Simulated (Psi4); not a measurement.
# AgCl (silver chloride) at CCSD(T)/def2-SVP (core potential, ints tolerance 1e-10, sweep point 5)

What is the vertical ionisation energy of AgCl (silver chloride) at CCSD(T)/def2-SVP (core potential, ints tolerance 1e-10, sweep point 5)? 

The calculation is run with Psi4 1.11.

4 further runs of the same task are left out: 4 set aside as unsound or not needed.

## Step 1: The system as given

AgCl has 2 atoms, charge 0, and is taken as a singlet. SMILES: `[Cl][Ag]`. The shape is that of a PBE0-D4/def2-TZVP optimisation.

Bond lengths: Cl1–Ag2 2.286 Å.

## Step 2: The energy at CCSD(T)/def2-SVP (core potential, ints tolerance 1e-10, sweep point 5)

The input, agcl.in:

```
memory 1600 mb

molecule system {
  0 1
  Cl     0.987600    -0.377500     0.491000
  Ag    -0.958100     0.317400    -0.487000
  units angstrom
  symmetry c1
}

set {
  puream true
  scf_type direct
  num_frozen_docc 5
  ints_tolerance 1e-10
  maxiter 60
}

energy("ccsd(t)/def2-SVP")
print_variables()
```

Command:

```sh
$ psi4 -n 1 agcl.in agcl.out
```

agcl.out:

```text
Psi4 1.11 release

   => Loading Basis Set <=

    Name: DEF2-SVP
    Role: ORBITAL
    Keyword: BASIS

    !!!  WARNING: ECP capability is in beta. Please check occupations closely.  !!!

         ---------------------------------------------------------
                                   SCF
                              RHF Reference
                        1 Threads,   1525 MiB Core
         ---------------------------------------------------------

  ==> Geometry <==

    Molecular point group: c1
    Full point group: C_inf_v

    Geometry (in Angstrom), charge = 0, multiplicity = 1:

       Center              X                  Y                   Z               Mass
    ------------   -----------------  -----------------  -----------------  -----------------
         CL          -0.000000000000     0.000000000000     1.722438876514    34.968852682000
         AG           0.000000000000    -0.000000000000    -0.563412934081   106.905091600000

  Running in c1 symmetry.

  Rotational constants: A = ************  B =      0.12244  C =      0.12244 [cm^-1]
  Rotational constants: A = ************  B =   3670.65802  C =   3670.65802 [MHz]
  Nuclear repulsion =   74.774855593953035

  Charge       = 0
  Multiplicity = 1
  Electrons    = 36
  Nalpha       = 18
  Nbeta        = 18

  ==> Algorithm <==

  SCF Algorithm Type is DIRECT.
  DIIS enabled.
  MOM disabled.
  Fractional occupation disabled.
  Guess Type is SAD.
  Energy threshold   = 1.00e-08
  Density threshold  = 1.00e-08
  Integral threshold = 1.00e-10

  ==> Primary Basis <==

  Basis Set: DEF2-SVP
    Blend: DEF2-SVP
    Number of shells: 19
    Number of basis functions: 49
    Number of Cartesian functions: 55
    Spherical Harmonics?: true
    Max angular momentum: 3

  Core potential: DEF2-SVP
    Number of shells: 4
    Number of ECP primitives: 14
    Number of ECP core electrons: 28
    Max angular momentum: 3

   => Loading Basis Set <=

    Name: (DEF2-SVP AUX)
    Role: JKFIT
    Keyword: DF_BASIS_SCF

  Starting with a DF guess...

  ==> Integral Setup <==

  DFHelper Memory: AOs need 0.009 GiB; user supplied 1.118 GiB.
  SCF_SUBTYPE=INCORE selected. In-core MEM_DF algorithm will be used.
  Using in-core AOs.

  ==> MemDFJK: Density-Fitted J/K Matrices <==

    J tasked:                   Yes
    K tasked:                   Yes
    wK tasked:                   No
    Memory [MiB]:              1144
    Algorithm:                 Core
    Schwarz Cutoff:           1E-10
    Mask sparsity (%):       0.9996
    Fitting Condition:        1E-10

   => Auxiliary Basis Set <=

  Basis Set: (DEF2-SVP AUX)
    Blend: DEF2-UNIVERSAL-JKFIT
    Number of shells: 87
    Number of basis functions: 383
    Number of Cartesian functions: 539
    Spherical Harmonics?: true
    Max angular momentum: 6

  Minimum eigenvalue in the overlap matrix is 2.6412309937E-02.
  Reciprocal condition number of the overlap matrix is 8.1639442540E-03.
    Using symmetric orthogonalization.

  ==> Pre-Iterations <==

  SCF Guess: Superposition of Atomic Densities via on-the-fly atomic UHF (no occupation information).

   -------------------------
    Irrep   Nso     Nmo
   -------------------------
     A         49      49
   -------------------------
    Total      49      49
   -------------------------

  ==> Iterations <==

                           Total Energy        Delta E     RMS |[F,P]|

   @DF-RHF iter SAD:  -604.89156310562953   -6.04892e+02   0.00000e+00
   @DF-RHF iter   1:  -605.42380042932746   -5.32237e-01   5.45485e-03 DIIS/ADIIS
   @DF-RHF iter   2:  -605.47269542340791   -4.88950e-02   2.41882e-03 DIIS/ADIIS
   @DF-RHF iter   3:  -605.47929101594514   -6.59559e-03   3.97290e-04 DIIS/ADIIS
   @DF-RHF iter   4:  -605.47994283450248   -6.51819e-04   1.78368e-04 DIIS/ADIIS
   @DF-RHF iter   5:  -605.48011145734426   -1.68623e-04   7.93509e-05 DIIS
   @DF-RHF iter   6:  -605.48014993642323   -3.84791e-05   2.52819e-05 DIIS
   @DF-RHF iter   7:  -605.48015558784232   -5.65142e-06   6.01660e-06 DIIS
   @DF-RHF iter   8:  -605.48015577032675   -1.82484e-07   1.70927e-06 DIIS
   @DF-RHF iter   9:  -605.48015578525701   -1.49303e-08   3.54987e-07 DIIS
   @DF-RHF iter  10:  -605.48015578599461   -7.37600e-10   1.02324e-07 DIIS
   @DF-RHF iter  11:  -605.48015578605145   -5.68434e-11   2.49855e-08 DIIS
   @DF-RHF iter  12:  -605.48015578605452   -3.06954e-12   4.85355e-09 DIIS

  DF guess converged.

  ==> DirectJK: Integral-Direct J/K Matrices <==

    J tasked:                  Yes
    K tasked:                  Yes
    wK tasked:                  No
    Integrals threads:           1
    Screening Type:           CSAM
    Screening Cutoff:        1E-10
    Incremental Fock:           No

   @RHF iter  13:  -605.48020505688226   -6.05480e+02   1.66724e-06 DIIS
   @RHF iter  14:  -605.48020505993156   -3.04931e-09   4.62287e-07 DIIS
   @RHF iter  15:  -605.48020506014996   -2.18392e-10   1.64034e-07 DIIS
   @RHF iter  16:  -605.48020506018884   -3.88809e-11   3.83421e-08 DIIS
   @RHF iter  17:  -605.48020506019463   -5.79803e-12   1.59642e-08 DIIS
   @RHF iter  18:  -605.48020506019600   -1.36424e-12   5.60034e-09 DIIS
  Energy and wave function converged.

  ==> Post-Iterations <==

    Orbital Energies [Eh]
    ---------------------

    Doubly Occupied:

       1A   -104.695079     2A    -10.456122     3A     -7.930503
       4A     -7.928749     5A     -7.928749     6A     -4.375482
       7A     -2.827963     8A     -2.824990     9A     -2.824990
      10A     -0.975010    11A     -0.568586    12A     -0.563115
      13A     -0.563115    14A     -0.554398    15A     -0.554398
      16A     -0.382877    17A     -0.371432    18A     -0.371432

    Virtual:

      19A     -0.015419    20A      0.070317    21A      0.070317
      22A      0.129608    23A      0.198296    24A      0.466060
      25A      0.466060    26A      0.506694    27A      0.577268
      28A      0.577268    29A      0.593562    30A      0.593562
      31A      0.721013    32A      0.898401    33A      1.135541
      34A      1.135541    35A      1.164607    36A      1.164607
      37A      1.210912    38A      1.307725    39A      1.307725
      40A      1.608325    41A      2.356047    42A      2.950863
      43A      2.950863    44A      2.952248    45A      2.952248
      46A      2.954367    47A      2.954367    48A      2.999732
      49A     54.254963

    Final Occupation by Irrep:
              A
    DOCC [    18 ]
    NA   [    18 ]
    NB   [    18 ]

  @RHF Final Energy:  -605.48020506019600

   => Energetics <=

    Nuclear Repulsion Energy =             74.7748555939530348
    One-Electron Energy =               -1047.1161399368763796
    Two-Electron Energy =                 366.8610792827274167
    Total Energy =                       -605.4802050601958854

Computation Completed

Properties will be evaluated at   0.000000,   0.000000,   0.000000 [a0]

Properties computed using the SCF density matrix

 Multipole Moments:

 ------------------------------------------------------------------------------------
     Multipole            Electronic (a.u.)      Nuclear  (a.u.)        Total (a.u.)
 ------------------------------------------------------------------------------------

 L = 1.  Multiply by 2.5417464519 to convert [e a0] to [Debye]
 Dipole X            :         -0.0000000           -0.0000000           -0.0000000
 Dipole Y            :         -0.0000000            0.0000000           -0.0000000
 Dipole Z            :        -37.7609619           35.1047150           -2.6562469
 Magnitude           :                                                    2.6562469

 ------------------------------------------------------------------------------------

	total time  =          1 seconds =       0.02 minutes
 MINTS: Wrapper to libmints.

   Calculation information:
      Number of threads:                 1
      Number of atoms:                   2
      Number of AO shells:              19
      Number of SO shells:              19
      Number of primitives:             37
      Number of atomic orbitals:        55
      Number of basis functions:        49

      Number of irreps:                  1
      Integral cutoff                 1.00e-10
      Number of functions per irrep: [  49 ]

 OEINTS: Overlap, kinetic, potential, dipole, and quadrupole integrals
         stored in file 35.

      Computing two-electron integrals...done
      Computed 144917 non-zero two-electron integrals.
        Stored in file 33.

	Wfn Parameters:
	--------------------
	Wavefunction         = CCSD_T
	Number of irreps     = 1
	Number of MOs        = 49
	Number of active MOs = 44
	AO-Basis             = NONE
	Semicanonical        = false
	Reference            = RHF
	Print Level          = 1

	IRREP	# MOs	# FZDC	# DOCC	# SOCC	# VIRT	# FZVR
	-----	-----	------	------	------	------	------
	 A	   49	    5	    13	    0	    31	    0
	Transforming integrals...
	IWL integrals will be deleted.
	(OO|OO)...
	Presorting SO-basis two-electron integrals.
	Sorting File: SO Ints (nn|nn) nbuckets = 1
	Constructing frozen core operators
	Starting first half-transformation.
	Sorting half-transformed integrals.
	First half integral transformation complete.
	Starting second half-transformation.
	Two-electron integral transformation complete.
	(OO|OV)...
	Starting second half-transformation.
	Two-electron integral transformation complete.
	(OO|VV)...
	Starting second half-transformation.
	Two-electron integral transformation complete.
	(OV|OO)...
	Starting first half-transformation.
	Sorting half-transformed integrals.
	First half integral transformation complete.
	Starting second half-transformation.
	Two-electron integral transformation complete.
	(OV|OV)...
	Starting second half-transformation.
	Two-electron integral transformation complete.
	(OV|VV)...
	Starting second half-transformation.
	Two-electron integral transformation complete.
	(VV|OO)...
	Starting first half-transformation.
	Sorting half-transformed integrals.
	First half integral transformation complete.
	Starting second half-transformation.
	Two-electron integral transformation complete.
	(VV|OV)...
	Starting second half-transformation.
	Two-electron integral transformation complete.
	(VV|VV)...
	Starting second half-transformation.
	Two-electron integral transformation complete.
	Frozen core energy     =   -488.60041515823241

	Size of irrep 0 of <ab|cd> integrals:      0.924 (MW) /      7.388 (MB)
	Total:                                     0.924 (MW) /      7.388 (MB)

	Size of irrep 0 of <ia|bc> integrals:      0.387 (MW) /      3.098 (MB)
	Total:                                     0.387 (MW) /      3.098 (MB)

	Size of irrep 0 of tijab amplitudes:       0.162 (MW) /      1.299 (MB)
	Total:                                     0.162 (MW) /      1.299 (MB)

	Nuclear Rep. energy          =     74.77485559395303
	SCF energy                   =   -605.48020506019600
	One-electron energy          =   -347.79371442351953
	Two-electron energy          =    156.13906892889614
	Reference energy             =   -605.48020505890281

	total time  =          1 seconds =       0.02 minutes
            **************************
            *                        *
            *        CCENERGY        *
            *                        *
            **************************

    Nuclear Rep. energy (wfn)     =   74.774855593953035
    SCF energy          (wfn)     = -605.480205060195999
    Reference energy    (file100) = -605.480205058902811

    Input parameters:
    -----------------
    Wave function   =     CCSD_T
    Reference wfn   =     RHF
    Brueckner       =     No
    Memory (Mbytes) =     1600.0
    Maxiter         =     60
    R_Convergence   =     1.0e-07
    E_Convergence   =     1.0e-06
    Restart         =     Yes
    DIIS            =     Yes
    AO Basis        =     NONE
    ABCD            =     NEW
    Cache Level     =     2
    Cache Type      =     LOW
    Print Level     =     1
    Num. of threads =     1
    # Amps to Print =     10
    Print MP2 Amps? =     No
    Analyze T2 Amps =     No
    Print Pair Ener =     No
    Local CC        =     No
    SCS-MP2         =     False
    SCSN-MP2        =     False
    SCS-CCSD        =     False

MP2 correlation energy -0.4579690257851026
                Solving CC Amplitude Equations
                ------------------------------
  Iter             Energy              RMS        T1Diag      D1Diag    New D1Diag    D2Diag
  ----     ---------------------    ---------   ----------  ----------  ----------   --------
     0        -0.457969025785103    0.000e+00    0.000000    0.000000    0.000000    0.116451
     1        -0.445339410396154    6.960e-02    0.011703    0.040221    0.040221    0.121950
     2        -0.454264533240070    2.439e-02    0.012132    0.047045    0.047045    0.128671
     3        -0.456679782771130    1.599e-02    0.015884    0.065944    0.065944    0.132957
     4        -0.456413932244327    6.816e-03    0.017750    0.076629    0.076629    0.134874
     5        -0.456387443402707    3.785e-03    0.018790    0.083256    0.083256    0.135407
     6        -0.456536926825884    1.669e-03    0.019240    0.086179    0.086179    0.135557
     7        -0.456534031495898    7.141e-04    0.019385    0.087203    0.087203    0.135535
     8        -0.456521911588862    2.593e-04    0.019423    0.087471    0.087471    0.135520
     9        -0.456531369078579    1.034e-04    0.019426    0.087488    0.087488    0.135512
    10        -0.456528227050919    3.741e-05    0.019432    0.087519    0.087519    0.135508
    11        -0.456528048335926    1.507e-05    0.019431    0.087512    0.087512    0.135505
    12        -0.456528089284301    5.219e-06    0.019432    0.087516    0.087516    0.135504
    13        -0.456528119109255    2.024e-06    0.019432    0.087514    0.087514    0.135503
    14        -0.456528129867179    8.500e-07    0.019432    0.087514    0.087514    0.135503
    15        -0.456528138417050    2.865e-07    0.019432    0.087514    0.087514    0.135503
    16        -0.456528143394850    1.096e-07    0.019432    0.087514    0.087514    0.135503
    17        -0.456528141931156    4.477e-08    0.019432    0.087514    0.087514    0.135503

    Iterations converged.

    Largest TIA Amplitudes:
             10   0         0.0706101423
             10   4         0.0382636809
             10   3         0.0251210254
              8   8         0.0169170881
              9   9         0.0169170881
             11   1        -0.0166251569
             12   2        -0.0166251569
              7  11        -0.0160106733
              6  10        -0.0160106733
              5   0        -0.0148885723

    Largest TIjAb Amplitudes:
     12  12  14  14        -0.0311738446
     12  12  15  15        -0.0311738446
     11  11  14  14        -0.0311738446
     11  11  15  15        -0.0311738446
     11  11  16  16        -0.0298123739
     12  12  17  17        -0.0298123739
     10  10   0   0        -0.0257072902
     11  11  19  19        -0.0243109127
     12  12  20  20        -0.0243109127
      8   8   8   8        -0.0226980972

    SCF energy       (wfn)                    = -605.480205060195999
    Reference energy (file100)                = -605.480205058902811

    Opposite-spin MP2 correlation energy      =   -0.303905684414168
    Same-spin MP2 correlation energy          =   -0.154063341370935
    Singles MP2 correlation energy            =   -0.000000000000000
    MP2 correlation energy                    =   -0.457969025785103
      * MP2 total energy                      = -605.938174084687944

    Opposite-spin CCSD correlation energy     =   -0.314136915991995
    Same-spin CCSD correlation energy         =   -0.142391225939161
    Singles CCSD correlation energy           =    0.000000000000000
    CCSD correlation energy                   =   -0.456528141931156
      * CCSD total energy                     = -605.936733200833942

            **************************
            *                        *
            *        CCTRIPLES       *
            *                        *
            **************************

    Wave function   =    CCSD_T
    Reference wfn   =      RHF

    Nuclear Rep. energy (wfn)                =   74.774855593953035
    SCF energy          (wfn)                = -605.480205060195999
    Reference energy    (file100)            = -605.480205058902811
    CCSD energy         (file100)            =   -0.456528141931156
    Total CCSD energy   (file100)            = -605.936733200833942

    Number of ijk index combinations:              455
    Approx. words needed per explicit thread:          119164
    Number of threads for explicit ijk threading:    1

    MKL num_threads set to 1 for explicit threading.

    (T) energy                                =   -0.011845157320522
      * CCSD(T) total energy                  = -605.948578358154464

  Variable Map:
  ----------------------------------------------------------------------------
  "(T) CORRECTION ENERGY"                 =>      -0.011845157321
  "CC D1 DIAGNOSTIC"                      =>       0.087514128661
  "CC D2 DIAGNOSTIC"                      =>       0.135503423356
  "CC NEW D1 DIAGNOSTIC"                  =>       0.087514128661
  "CC T1 DIAGNOSTIC"                      =>       0.019431891859
  "CCSD CORRELATION ENERGY"               =>      -0.456528141931
  "CCSD DOUBLES ENERGY"                   =>      -0.456528141931
  "CCSD ITERATIONS"                       =>      17.000000000000
  "CCSD OPPOSITE-SPIN CORRELATION ENERGY" =>      -0.314136915992
  "CCSD SAME-SPIN CORRELATION ENERGY"     =>      -0.142391225939
  "CCSD SINGLES ENERGY"                   =>       0.000000000000
  "CCSD TOTAL ENERGY"                     =>    -605.936733200834
  "CCSD(T) CORRELATION ENERGY"            =>      -0.468373299252
  "CCSD(T) TOTAL ENERGY"                  =>    -605.948578358154
  "CURRENT CORRELATION ENERGY"            =>      -0.468373299252
  "CURRENT ENERGY"                        =>    -605.948578358154
  "CURRENT REFERENCE ENERGY"              =>    -605.480205060196
  "DD SOLVATION ENERGY"                   =>       0.000000000000
  "HF KINETIC ENERGY"                     =>     516.046745029182
  "HF POTENTIAL ENERGY"                   =>   -1121.526950089378
  "HF TOTAL ENERGY"                       =>    -605.480205060196
  "HF VIRIAL RATIO"                       =>       2.173304959081
  "MP2 CORRELATION ENERGY"                =>      -0.457969025785
  "MP2 DOUBLES ENERGY"                    =>      -0.457969025785
  "MP2 OPPOSITE-SPIN CORRELATION ENERGY"  =>      -0.303905684414
  "MP2 SAME-SPIN CORRELATION ENERGY"      =>      -0.154063341371
  "MP2 SINGLES ENERGY"                    =>      -0.000000000000
  "MP2 TOTAL ENERGY"                      =>    -605.938174084688
  "NUCLEAR REPULSION ENERGY"              =>      74.774855593953
  "ONE-ELECTRON ENERGY"                   =>   -1047.116139936876
  "PCM POLARIZATION ENERGY"               =>       0.000000000000
  "PE ENERGY"                             =>       0.000000000000
  "SCF ITERATION ENERGY"                  =>    -605.480205060196
  "SCF ITERATIONS"                        =>      18.000000000000
  "SCF TOTAL ENERGY"                      =>    -605.480205060196
  "TWO-ELECTRON ENERGY"                   =>     366.861079282727

  Array Variable Map:
  ----------------------------------------------------------------------------
  "CURRENT DIPOLE"                        =>      -0.000000000010 ... -2.656246945358 1 by 3
  "SCF DIPOLE"                            =>      -0.000000000010 ... -2.656246945358 1 by 3
  "SCF TOTAL ENERGIES"                    =>    -605.480205056882 ... -605.480205060196 1 by 6

    Psi4 run time: 0:00:05.86
```

It took 6.9 s on 1 thread of Intel Xeon 6975P-C (Granite Rapids), shared host; peak memory 0.21 GiB.

[end of part 1 of 2]
